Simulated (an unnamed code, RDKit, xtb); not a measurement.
**[C6H9O2]+: ranking a sample of isomers**

A sample of isomers of [C6H9O2]+ (charge +1) is drawn. Aim: find which of them has the lowest free energy at 298.15 K, then its properties. The sample is small against all isomers, and the most stable one of this formula need not be in it.

The funnel: GFN2-xTB relaxations, single points with a density functional, relaxations at r2SCAN-D4/def2-SVP, harmonic vibrations (at GFN2-xTB), and a last energy at a higher level. All values are calculated.

## 1. Candidates

Isomers were taken from a list of plausible structures; this is a sample, not all of them. That gives 9 candidates.

```tsv
label	SMILES	spin
c003	C=COCCCC#[O+]	singlet
c061	C=C1[CH+]C[C@H](OC)O1	singlet
c162	CCC[c+]1occo1	singlet
c220	CO[C@H](C#[O+])C1CC1	singlet
c258	C=C[C@@H]1CO[C+](C)O1	singlet
c259	COC1=CCOC[CH+]1	singlet
c522	C=C[C@H](C)OCC#[O+]	singlet
c657	CO[C@H](C)Oc1c[cH+]1	singlet
c730	[O+]#CCOC1CCC1	singlet
```

Candidates are built by distance geometry, with a force field where one applies, in up to four conformers (letters a to d).

## 2. First filter: tight binding

All 25 starts are relaxed the same way. One of them, c730b (taken from a list of plausible isomers, embedded by distance geometry and UFF), in full:

The input, start.xyz:

```xyz
17
c730b
C      2.428902     1.530640     0.305732
C      1.642247     0.562663    -0.433298
C     -0.052288    -0.009376     0.988848
C     -0.551809    -1.012627     2.081301
C     -1.704524    -1.464069     1.218862
C     -1.270382    -0.508237     0.113754
O      3.073101     2.332740     0.861518
O      1.175623    -0.445236     0.466517
H      0.870463     1.065527    -1.020847
H      2.323899     0.047209    -1.192752
H     -0.178177     1.014389     1.261734
H      0.191648    -1.799460     2.278999
H     -0.848285    -0.441778     3.011459
H     -2.701732    -1.164774     1.650319
H     -1.627898    -2.522778     0.886066
H     -0.978364    -1.052965    -0.800840
H     -2.018819     0.324052    -0.056617
```

Run with:

```sh
xtb start.xyz --gfn 2 --opt --chrg 1
```

Log, cut to the lines that bear on the results:

```text
* xtb version 6.7.1
[...]
          :  # basis functions                  41          :
[...]
          :  # electrons                        44          :
[...]
          :  Hamiltonian                  GFN2-xTB          :
[...]
          :  net charge                          1          :
          :  unpaired electrons                  0          :
[...]
   *** convergence criteria satisfied after 16 iterations ***
[...]
   *** GEOMETRY OPTIMIZATION CONVERGED AFTER 20 ITERATIONS ***
[...]
   *** convergence criteria satisfied after 3 iterations ***
[...]
         ::                     SUMMARY                     ::
         :::::::::::::::::::::::::::::::::::::::::::::::::::::
         :: total energy             -25.034571998847 Eh    ::
         :: gradient norm              0.000895422567 Eh/a0 ::
         :: HOMO-LUMO gap              1.300399446515 eV    ::
         ::.................................................::
         :: SCC energy               -25.350786264145 Eh    ::
         :: -> isotropic ES            0.128024946855 Eh    ::
         :: -> anisotropic ES         -0.006644949492 Eh    ::
         :: -> anisotropic XC          0.009572695546 Eh    ::
         :: -> dispersion             -0.009493397325 Eh    ::
         :: repulsion energy           0.316214265299 Eh    ::
         :: add. restraining           0.000000000000 Eh    ::
         :: total charge               1.000000000000 e     ::
         :::::::::::::::::::::::::::::::::::::::::::::::::::::
[...]
        22        2.0000           -0.5662858             -15.4094 (HOMO)
        23                         -0.5184970             -14.1090 (LUMO)
[...]
     #   Z          covCN         q      C6AA      α(0)
     1   6          1.889     0.330    23.786     7.877
     2   6          3.686     0.056    19.817     6.373
     3   6          3.944     0.100    18.875     6.174
     4   6          3.968    -0.067    21.714     6.621
     5   6          4.011    -0.063    21.635     6.608
     6   6          3.967    -0.079    21.931     6.654
     7   8          0.856     0.072    14.191     5.051
     8   8          1.752    -0.218    17.606     5.666
     9   1          0.923     0.177     1.221     1.728
    10   1          0.923     0.201     1.096     1.637
    11   1          0.924     0.053     2.284     2.363
    12   1          0.925     0.085     1.925     2.170
    13   1          0.925     0.077     2.011     2.218
    14   1          0.925     0.075     2.027     2.227
[...]
molecular dipole:
                 x           y           z       tot (Debye)
 q only:        2.053       1.171       0.048
   full:        2.128       1.359      -0.113       6.425
molecular quadrupole (traceless):
[...]
          | TOTAL ENERGY              -25.034571998847 Eh   |
          | GRADIENT NORM               0.000895422567 Eh/α |
          | HOMO-LUMO GAP               1.300399446515 eV   |
           -------------------------------------------------
[...]
```

## 3. Distinct minima at GFN2-xTB

24 of the 25 relaxations converged; 2 ended on a minimum already found. 22 distinct structures remain:

```tsv
label	start	SMILES after	spin	energy (kcal/mol)	note
c162b	drawn	CCC[c+]1occo1	singlet	0.0	
c162a	drawn	CCC[c+]1occo1	singlet	0.0	
c258a	drawn	C=C[C@@H]1CO[C+](C)O1	singlet	8.0	
c258c	drawn	C=C[C@@H]1CO[C+](C)O1	singlet	8.9	
c522b	drawn	C[C@H]1[C@@H]2CC(=O)C[O+]12	singlet	26.4	bonds changed
c003c	drawn	C=C[O+]1CCCC1=O	singlet	30.5	bonds changed
c259a	drawn	COC1=CCOC[CH+]1	singlet	44.8	
c061b	drawn	C=C1[CH+]C[C@H](OC)O1	singlet	46.1	
c259b	drawn	COC1=CCOC[CH+]1	singlet	47.0	
c003a	drawn	C=COCCCC#[O+]	singlet	51.9	
c730b	drawn	[O+]#CCOC1CCC1	singlet	56.7	
c003b	drawn	C=COCCCC#[O+]	singlet	56.7	
c730a	drawn	[O+]#CCOC1CCC1	singlet	59.6	
c220b	drawn	CO[C@H](C#[O+])C1CC1	singlet	60.7	
c220c	drawn	CO[C@H](C#[O+])C1CC1	singlet	61.0	
c220a	drawn	CO[C@H](C#[O+])C1CC1	singlet	61.9	
c220d	drawn	CO[C@H](C#[O+])C1CC1	singlet	63.2	
c657a	drawn	CO[C@H](C)Oc1c[cH+]1	singlet	64.1	
c657b	drawn	CO[C@H](C)Oc1c[cH+]1	singlet	68.4	
c522c	drawn	C=C[C@H](C)OCC#[O+]	singlet	68.5	
c522a	drawn	C=C[C@H](C)OCC#[O+]	singlet	69.0	
c522d	drawn	C=C[C@H](C)OCC#[O+]	singlet	70.3
```

## 4. Screening with a density functional

A choice of the minima (the low ones first, few conformers of a pattern, up to a cap) and the lowest that fell apart get a single point at r2SCAN-D4/def2-SVP on the tight-binding geometry, and one at HF/STO-3G for comparison. The lowest singlets are also tried as triplets at the same geometry (label ending in t). The first, c162b:

The input, input.yaml:

```yaml
crystal:
  periodic: [false, false, false]
  atoms:
    - {symbol: C, position_ang: [2.011919, -0.820196, 0.630249]}
    - {symbol: C, position_ang: [0.841615, -1.578075, 0.025369]}
    - {symbol: C, position_ang: [-0.224412, -0.628693, -0.593386]}
    - {symbol: C, position_ang: [-0.867775, 0.164529, 0.452973]}
    - {symbol: C, position_ang: [-1.336828, 1.776002, 1.781798]}
    - {symbol: C, position_ang: [-2.072992, 0.701463, 2.138362]}
    - {symbol: O, position_ang: [-0.586473, 1.405670, 0.717373]}
    - {symbol: O, position_ang: [-1.756261, -0.298435, 1.283525]}
    - {symbol: H, position_ang: [2.463700, -0.154005, -0.100046]}
    - {symbol: H, position_ang: [1.716591, -0.235653, 1.499071]}
    - {symbol: H, position_ang: [2.771709, -1.528114, 0.949682]}
    - {symbol: H, position_ang: [1.198810, -2.213739, -0.783947]}
    - {symbol: H, position_ang: [0.368215, -2.216527, 0.771767]}
    - {symbol: H, position_ang: [-0.975933, -1.241760, -1.094420]}
    - {symbol: H, position_ang: [0.257150, 0.038823, -1.308515]}
    - {symbol: H, position_ang: [-1.249729, 2.777887, 2.156004]}
    - {symbol: H, position_ang: [-2.798559, 0.518303, 2.907535]}
basis:
  gaussian:
    orbitals: def2-SVP
total_charge: 1
hamiltonian:
  xc: r2scan
  dispersion: d4
scf:
  lower_state_search: "off"
```

Run with:

```sh
dft run input.yaml --threads 4 --pin off --max-ram 7830MiB --events-out events.jsonl --progress --plain --runs-dir runs
```

Log, cut to the lines that bear on the results:

```text
Warning: RAYON_NUM_THREADS=4 ignored (pool sized by the plan → 4); use --threads N
Functional definition: r2SCAN
  name "r2SCAN"
[...]
1756 factors; their error is unknown
[...]
mean field -10441.35461544 eV, -383.7127047131 hartree, gradient 1.6e-6 eV, S^2 0.000000; 0 other end points of the search recorded, 0 dependent functions left out
reference -10441.35462628 eV, -383.7127051116 hartree; 30, 30 occupied and 127, 127 virtual orbitals, 1756 factors
Total energy: -10441.44982053 eV, -383.7162034356 hartree
Checks for a lower state left out: stability, starts, cluster_reference, orbital_swaps, neighbouring_geometries, increment
```

Wall time 2.1 s (4 threads of Arm Neoverse V2, shared host); peak memory 0.21 GiB.

Relative energies in kcal/mol, each column from its lowest structure that stays in one piece:

```tsv
label	SMILES	spin	GFN2-xTB	HF/STO-3G	r2SCAN-D4/def2-SVP
c258a	C=C[C@@H]1CO[C+](C)O1	singlet	8.0	3.7	0.0
c258c	C=C[C@@H]1CO[C+](C)O1	singlet	8.9	5.7	1.7
c162a	CCC[c+]1occo1	singlet	0.0	0.0	1.8
c162b	CCC[c+]1occo1	singlet	0.0	0.5	1.9
c522b	C[C@H]1[C@@H]2CC(=O)C[O+]12	singlet	26.4	22.4	30.5
c258at	C=C[C@@H]1CO[C+](C)O1	triplet	–	–	93.7
c162at	CCC[c+]1occo1	triplet	–	–	101.1
```

## 5. Refinement at r2SCAN-D4/def2-SVP

3 candidates are relaxed at r2SCAN-D4/def2-SVP (chosen among the lowest in one piece, one conformer a pattern). The first, c258a:

The input, input.yaml:

```yaml
crystal:
  periodic: [false, false, false]
  atoms:
    - {symbol: C, position_ang: [0.580479, 1.924385, 1.905970]}
    - {symbol: C, position_ang: [-0.002577, 0.890698, 1.328107]}
    - {symbol: C, position_ang: [-0.199926, 0.783254, -0.155200]}
    - {symbol: C, position_ang: [-1.662929, 0.506886, -0.577991]}
    - {symbol: C, position_ang: [-0.383358, -1.209653, -1.159666]}
    - {symbol: C, position_ang: [-0.010643, -2.513802, -1.711119]}
    - {symbol: O, position_ang: [-1.596173, -0.801938, -1.164712]}
    - {symbol: O, position_ang: [0.472941, -0.411025, -0.657249]}
    - {symbol: H, position_ang: [0.692480, 1.975276, 2.974584]}
    - {symbol: H, position_ang: [0.959582, 2.760624, 1.342980]}
    - {symbol: H, position_ang: [-0.374633, 0.055128, 1.904560]}
    - {symbol: H, position_ang: [0.249799, 1.638104, -0.668423]}
    - {symbol: H, position_ang: [-2.048099, 1.201087, -1.327945]}
    - {symbol: H, position_ang: [-2.352141, 0.470501, 0.269408]}
    - {symbol: H, position_ang: [-0.895331, -3.119663, -1.893594]}
    - {symbol: H, position_ang: [0.683198, -3.025024, -1.043094]}
    - {symbol: H, position_ang: [0.520925, -2.371222, -2.656098]}
basis:
  gaussian:
    orbitals: def2-SVP
total_charge: 1
hamiltonian:
  xc: r2scan
  dispersion: d4
scf:
  lower_state_search: off
relax:
  f_tol: 0.006
```

Run with:

```sh
dft run input.yaml --threads 4 --pin off --max-ram 7830MiB --events-out events.jsonl --progress --plain --runs-dir runs
```

Log, cut to the lines that bear on the results:

```text
Warning: RAYON_NUM_THREADS=4 ignored (pool sized by the plan → 4); use --threads N
[...]
Functional definition: r2SCAN
  name "r2SCAN"
[...]
1756 factors; their error is unknown
[...]
mean field -10441.43752226 eV, -383.7157514823 hartree, gradient 4.0e-6 eV, S^2 0.000000; 0 other end points of the search recorded, 0 dependent functions left out
[...]
reference -10441.43753353 eV, -383.7157518968 hartree; 30, 30 occupied and 127, 127 virtual orbitals, 1756 factors
relax step   1: F+E_penalty+E_count = -10441.53007103 eV  Δ(F+E_penalty+E_count) = +0.000e0 eV  max|allowed force component| = 1.051e0 eV/Å  Δτ_max = 0.0000 Å  (21 SCF iters, accepted)
[...]
relax step   7: F+E_penalty+E_count = -10441.61857274 eV  Δ(F+E_penalty+E_count) = -3.090e-4 eV  max|allowed force component| = 1.466e-2 eV/Å  Δτ_max = 0.0103 Å  (23 SCF iters, accepted)
[...]
Atom 8 at     0.704066     2.141166     2.977146 Å, force     0.000669     0.000005     0.000382 eV/Å
Atom 9 at     1.144724     2.700053     1.250611 Å, force    -0.001855    -0.000919     0.001442 eV/Å
Atom 10 at    -0.598475     0.255850     2.057393 Å, force    -0.000636     0.002990    -0.000611 eV/Å
Atom 11 at     0.299750     1.508798    -0.647212 Å, force    -0.000187    -0.000014    -0.000881 eV/Å
Atom 12 at    -2.050083     1.255690    -1.240185 Å, force     0.000130     0.000815    -0.000440 eV/Å
Atom 13 at    -2.386241     0.297325     0.248331 Å, force     0.000264     0.000280     0.000334 eV/Å
Atom 14 at    -0.868717    -3.173107    -1.899870 Å, force     0.000568    -0.000371    -0.000573 eV/Å
Atom 15 at     0.800518    -3.007351    -1.190361 Å, force     0.000105     0.000321    -0.000389 eV/Å
Atom 16 at     0.417175    -2.309655    -2.784396 Å, force     0.000066     0.000161    -0.000053 eV/Å
Dipole moment:    -0.095704    -0.087776    -0.253432 e Å
Checks for a lower state left out: stability, starts, cluster_reference, orbital_swaps, neighbouring_geometries, increment
```

Run time: 53 s. Hardware: 4 threads of Arm Neoverse V2, shared host; peak memory 0.23 GiB.

Energy change by step (eV): 0.0000, -0.0629, -0.0778, -0.0833, -0.0859, -0.0882, -0.0885, -0.0886, -0.0891, -0.0896, -0.0899, -0.0896, -0.0905, -0.0907, -0.0911, -0.0915, -0.0918, -0.0921, -0.0921, -0.0922, -0.0922, -0.0922, -0.0923, -0.0923, -0.0923.

After the run. Some bond lengths: C1–C2 1.339 Å, C2–C3 1.481 Å, C3–C4 1.538 Å, C5–C6 1.467 Å, C4–O7 1.467 Å, C5–O7 1.287 Å, C3–O8 1.523 Å, C5–O8 1.277 Å, C1–H9 1.093 Å, C1–H10 1.095 Å, C2–H11 1.098 Å, C3–H12 1.100 Å, C4–H13 1.097 Å, C4–H14 1.099 Å, C6–H15 1.097 Å, C6–H16 1.097 Å. Some angles: C1–C2–C3 122.3°, C2–C3–C4 116.2°, C2–C3–O8 110.0°, C4–C3–O8 100.3°, C3–C4–O7 104.0°, C6–C5–O7 121.4°, C6–C5–O8 122.3°, O7–C5–O8 116.2°, C4–O7–C5 109.3°, C3–O8–C5 109.4°.

## 6. After refinement

```tsv
label	spin	r2SCAN-D4/def2-SVP (kcal/mol)	r2SCAN-D4/def2-SVP, relaxed (kcal/mol)	time
c258a	singlet	0.0	0.0	53 s
c162a	singlet	1.8	2.2	15 s
c522b	singlet	30.5	27.8	29 s
```

c258a: Some bond lengths: C1–C2 1.339 Å, C2–C3 1.481 Å, C3–C4 1.538 Å, C5–C6 1.467 Å, C4–O7 1.467 Å, C5–O7 1.287 Å, C3–O8 1.523 Å, C5–O8 1.277 Å, C1–H9 1.093 Å, C1–H10 1.095 Å, C2–H11 1.098 Å, C3–H12 1.100 Å, C4–H13 1.097 Å, C4–H14 1.099 Å, C6–H15 1.097 Å, C6–H16 1.097 Å. Some angles: C1–C2–C3 122.3°, C2–C3–C4 116.2°, C2–C3–O8 110.0°, C4–C3–O8 100.3°, C3–C4–O7 104.0°, C6–C5–O7 121.4°, C6–C5–O8 122.3°, O7–C5–O8 116.2°, C4–O7–C5 109.3°, C3–O8–C5 109.4°.

c162a: Some bond lengths: C1–C2 1.522 Å, C2–C3 1.560 Å, C3–C4 1.458 Å, C5–C6 1.344 Å, C4–O7 1.304 Å, C5–O7 1.384 Å, C4–O8 1.304 Å, C6–O8 1.384 Å, C1–H9 1.101 Å, C1–H10 1.101 Å, C1–H11 1.100 Å, C2–H12 1.103 Å, C2–H13 1.103 Å, C3–H14 1.101 Å, C3–H15 1.101 Å, C5–H16 1.088 Å. Some angles: C1–C2–C3 110.5°, C2–C3–C4 111.0°, C3–C4–O7 124.6°, C3–C4–O8 124.6°, O7–C4–O8 110.6°, C5–C6–O8 106.8°, C6–C5–O7 106.8°, C4–O7–C5 107.9°, C4–O8–C6 107.9°, C1–C2–H12 110.7°.

c522b: Some bond lengths: C1–C2 1.484 Å, C2–C3 1.468 Å, C3–C4 1.484 Å, C1–C6 1.549 Å, C5–C6 1.534 Å, C3–O7 1.534 Å, C5–O7 1.454 Å, C6–O8 1.190 Å, C1–H9 1.102 Å, C1–H10 1.103 Å, C2–H11 1.096 Å, C3–H12 1.100 Å, C4–H13 1.099 Å, C4–H14 1.103 Å, C4–H15 1.099 Å, C5–H16 1.100 Å. Some angles: C1–C2–C3 120.2°, C2–C1–C6 106.6°, C2–C3–C4 123.6°, C2–C3–O7 64.2°, C4–C3–O7 112.8°, C1–C6–C5 109.4°, C1–C6–O8 126.0°, C5–C6–O8 124.6°, C6–C5–O7 107.0°, C3–O7–C5 116.8°.

## 7. Vibrations and thermal terms

The lowest few in one piece go on as finalists. In this search the thermal terms come from GFN2-xTB at its own nearest minimum. The first, c258a:

The input, start.xyz:

```xyz
17
c258a
C      0.627990     1.983265     1.898029
C     -0.078906     0.962591     1.397724
C     -0.233395     0.747208    -0.059196
C     -1.664883     0.487028    -0.559268
C     -0.374737    -1.252059    -1.165582
C      0.009939    -2.526722    -1.780514
O     -1.553549    -0.759509    -1.324064
O      0.438418    -0.556955    -0.468069
H      0.704066     2.141166     2.977146
H      1.144724     2.700053     1.250611
H     -0.598475     0.255850     2.057393
H      0.299750     1.508798    -0.647212
H     -2.050083     1.255690    -1.240185
H     -2.386241     0.297325     0.248331
H     -0.868717    -3.173107    -1.899870
H      0.800518    -3.007351    -1.190361
H      0.417175    -2.309655    -2.784396
```

Run with:

```sh
xtb start.xyz --gfn 2 --ohess tight --chrg 1
```

Log, cut to the lines that bear on the results:

```text
* xtb version 6.7.1
[...]
          :  # basis functions                  41          :
[...]
          :  # electrons                        44          :
[...]
          :  Hamiltonian                  GFN2-xTB          :
[...]
          :  net charge                          1          :
          :  unpaired electrons                  0          :
[...]
   *** convergence criteria satisfied after 11 iterations ***
[...]
   *** GEOMETRY OPTIMIZATION CONVERGED AFTER 13 ITERATIONS ***
[...]
   *** convergence criteria satisfied after 3 iterations ***
[...]
         ::                     SUMMARY                     ::
         :::::::::::::::::::::::::::::::::::::::::::::::::::::
         :: total energy             -25.112140858641 Eh    ::
         :: gradient norm              0.000362163898 Eh/a0 ::
         :: HOMO-LUMO gap              3.011921554577 eV    ::
         ::.................................................::
         :: SCC energy               -25.422148602304 Eh    ::
         :: -> isotropic ES            0.109292409388 Eh    ::
         :: -> anisotropic ES         -0.003383128257 Eh    ::
         :: -> anisotropic XC          0.010314594767 Eh    ::
         :: -> dispersion             -0.009495030535 Eh    ::
         :: repulsion energy           0.310007743663 Eh    ::
         :: add. restraining           0.000000000000 Eh    ::
         :: total charge               1.000000000000 e     ::
         :::::::::::::::::::::::::::::::::::::::::::::::::::::
[...]
        22        2.0000           -0.5812624             -15.8170 (HOMO)
        23                         -0.4705763             -12.8050 (LUMO)
[...]
molecular dipole:
                 x           y           z       tot (Debye)
 q only:       -0.812      -0.738      -1.160
   full:       -0.851      -0.740      -1.288       4.351
molecular quadrupole (traceless):
[...]
          | TOTAL ENERGY              -25.112140858642 Eh   |
          | TOTAL ENTHALPY            -24.965634303538 Eh   |
          | TOTAL FREE ENERGY         -25.008472924467 Eh   |
          | GRADIENT NORM               0.000362238221 Eh/α |
[...]
```

## 8. Thermal terms of the finalists

As xtb prints them, at 298.15 K, with its own treatment of low modes:

```tsv
label	SMILES	spin	lowest mode (cm⁻¹)	zero-point (kcal/mol)	G − E (kcal/mol)
c258a	C=C[C@@H]1CO[C+](C)O1	singlet	28	86.1	65.1
c162a	CCC[c+]1occo1	singlet	39	87.5	66.8
c522b	C[C@H]1[C@@H]2CC(=O)C[O+]12	singlet	71	86.8	66.9
```

## 9. Energies at the top level

Single points at CCSD(T)/def2-SVP + MP2/def2-TZVPP - MP2/def2-SVP on the refined geometries decide the order.

c258a, CCSD(T)/def2-SVP:

The input, input.yaml:

```yaml
crystal:
  periodic: [false, false, false]
  atoms:
    - {symbol: C, position_ang: [0.627990, 1.983265, 1.898029]}
    - {symbol: C, position_ang: [-0.078906, 0.962591, 1.397724]}
    - {symbol: C, position_ang: [-0.233395, 0.747208, -0.059196]}
    - {symbol: C, position_ang: [-1.664883, 0.487028, -0.559268]}
    - {symbol: C, position_ang: [-0.374737, -1.252059, -1.165582]}
    - {symbol: C, position_ang: [0.009939, -2.526722, -1.780514]}
    - {symbol: O, position_ang: [-1.553549, -0.759509, -1.324064]}
    - {symbol: O, position_ang: [0.438418, -0.556955, -0.468069]}
    - {symbol: H, position_ang: [0.704066, 2.141166, 2.977146]}
    - {symbol: H, position_ang: [1.144724, 2.700053, 1.250611]}
    - {symbol: H, position_ang: [-0.598475, 0.255850, 2.057393]}
    - {symbol: H, position_ang: [0.299750, 1.508798, -0.647212]}
    - {symbol: H, position_ang: [-2.050083, 1.255690, -1.240185]}
    - {symbol: H, position_ang: [-2.386241, 0.297325, 0.248331]}
    - {symbol: H, position_ang: [-0.868717, -3.173107, -1.899870]}
    - {symbol: H, position_ang: [0.800518, -3.007351, -1.190361]}
    - {symbol: H, position_ang: [0.417175, -2.309655, -2.784396]}
basis:
  gaussian:
    orbitals: def2-SVP
total_charge: 1
correlation:
  method: ccsd_t
  frozen_orbitals: {O: 1, C: 1, H: 0}
```

Run with:

```sh
dft run input.yaml --threads 4 --pin off --max-ram 7830MiB --events-out events.jsonl --progress --plain --runs-dir runs
```

Log, cut to the lines that bear on the results:

```text
Warning: RAYON_NUM_THREADS=4 ignored (pool sized by the plan → 4); use --threads N
Functional definition: HF
  name "HF"
[...]
1604 factors; integrals over basis functions are off by at most 1.3e-3 eV
[...]
mean field -10384.74539606 eV, -381.6323542719 hartree, gradient 2.8e-6 eV, S^2 0.000000; 0 other end points of the search recorded, 0 dependent functions left out
8 core orbitals not correlated: weight in the atoms' cores, before any rotation towards them, 1.000 or more for the frozen orbitals, at most 0.000 for the correlated occupied ones
reference -10384.74539606 eV, -381.6323542719 hartree; 22, 22 occupied and 127, 127 virtual orbitals, 1604 factors
second order -31.23792332 eV of doubles, -0.00000000 eV of singles
cycle   1  -31.91986167 eV  change   -6.8e-1 eV  update   1.4e-1
[...]
cycle  10  -33.04553240 eV  change   -1.6e-5 eV  update   1.5e-5
perturbative correction -1.15934279 eV, -0.0426050618 hartree
Total energy: -10418.95027126 eV, -382.8893602505 hartree
```

Run time: 48 s. Hardware: 4 threads of Arm Neoverse V2, shared host; peak memory 1.7 GiB.

(Continued in part 2 of 2.)
